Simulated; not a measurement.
# P4O: from a guess to a relaxed structure

Where does this trial cell of P4O go when cell and atoms are let free?

Computed with an electronic-structure code (DFT PBE, scalar-relativistic, plane waves, PAW, unless a step's input says otherwise).

## Step 1: The structure to begin with

Symmetry: Cmmm, No. 65, orthorhombic system. Conventional cell: a = 6.997 Å, b = 7.347 Å, c = 3.141 Å, α = 90.00°, β = 90.00°, γ = 90.00°. Around P (site symmetry m2m) lie 2 O at 2.10 Å. P (site symmetry 2mm) is surrounded by 1 O at 2.00 Å. O (site symmetry mmm) is surrounded by 6 P at 2.00 to 2.10 Å.

Coordinates:

```cif
data_structure
_symmetry_space_group_name_H-M 'Cmmm'
_symmetry_Int_Tables_number 65
_cell_length_a 6.9967
_cell_length_b 7.3471
_cell_length_c 3.1414
_cell_angle_alpha 90.000
_cell_angle_beta 90.000
_cell_angle_gamma 90.000
_cell_volume 161.49
loop_
_atom_site_label
_atom_site_type_symbol
_atom_site_symmetry_multiplicity
_atom_site_Wyckoff_symbol
_atom_site_fract_x
_atom_site_fract_y
_atom_site_fract_z
_atom_site_occupancy
P1 P 4 j 0.50000 0.68940 0.50000 1
P2 P 4 g 0.28520 0.00000 0.00000 1
O1 O 2 a 0.00000 0.00000 0.00000 1
```

Recipe of the guess: species swapped into a database cell of OsCl4 (Cmmm, No. 65), with O on the Os sites and P on the Cl sites. Lengths come from tabulated atomic sizes and are only a guess.

## Step 2: Probe: one point on a coarse mesh

File input.yaml:

```yaml
crystal:
  lattice:
    - [3.49836996, -3.67353127, 0.0]
    - [3.49836996, 3.67353127, 0.0]
    - [0.0, 0.0, 3.14142944]
  atoms:
    - { symbol: P, position: [0.81059999, 0.18940001, 0.5] }
    - { symbol: P, position: [0.18940001, 0.81059999, 0.5] }
    - { symbol: P, position: [0.2852, 0.2852, 0.0] }
    - { symbol: P, position: [0.7148, 0.7148, 0.0] }
    - { symbol: O, position: [0.0, 0.0, 0.0] }
basis:
  ecutwfc: 420
kpoints:
  mp_grid: { grid: [4, 4, 6] }
hamiltonian:
  xc: pbe
scf:
  occupations: { method: gaussian, width: 0.1 }
  lower_state_search: "off"
output:
  forces: true
  stress: true
  eigenvalues: true
```

Started as:

```console
dft run input.yaml --threads 1 --pin off --max-ram 2048MiB --backend cpu --events-out ev --progress --plain --runs-dir out
```

Output (excerpt; [...] marks lines left out):

```text
[...]
SCF converged after 6 iterations
Free energy (F): -3581.865912 eV
[...]
E sigma→0 (E₀):  -3581.857032 eV
Entropy (-TS):   -0.017759 eV (-3.552 meV/atom)
Fermi energy:    8.040113 eV
[...]
--- Forces (eV/Å), atoms counted from 1 ---
  atom   1  P      0.00000000     2.10973344     0.00000000
  atom   2  P     -0.00000000    -2.10973344    -0.00000000
  atom   3  P      1.56809369     0.00000000    -0.00000000
  atom   4  P     -1.56809369    -0.00000000     0.00000000
  atom   5  O     -0.00000000     0.00000000     0.00000000
[...]
--- Stress (GPa, compression-positive) ---
        3.096990       0.000000      -0.000000
        0.000000       0.545833       0.000000
       -0.000000       0.000000      -0.943214
  P = ⅓ Tr σ = 0.8999 GPa (8.999 kbar)
--- Band table (eV; the first three rows and the last of 28) ---
  k-point 0: bands = ["-14.3453", "-3.9828", "-3.8925", "-3.5184", "0.2667", "0.5442", "2.1133", "2.4620", "2.9102", "4.5351", "7.2547", "7.8011", "7.9435", "9.1439", "9.6163", "10.0105", "11.7743", "12.3832"]
[...]
```

Run time: 2.6 s. Hardware: 1 thread of Arm Neoverse V1, shared host; peak memory 0.32 GiB.

Read-out: pressure 0.9 GPa, largest force 2.11 eV/Å, gap on this mesh none (metal). A cheap, loose relaxation comes first.

(Continued in part 2 of 3.)
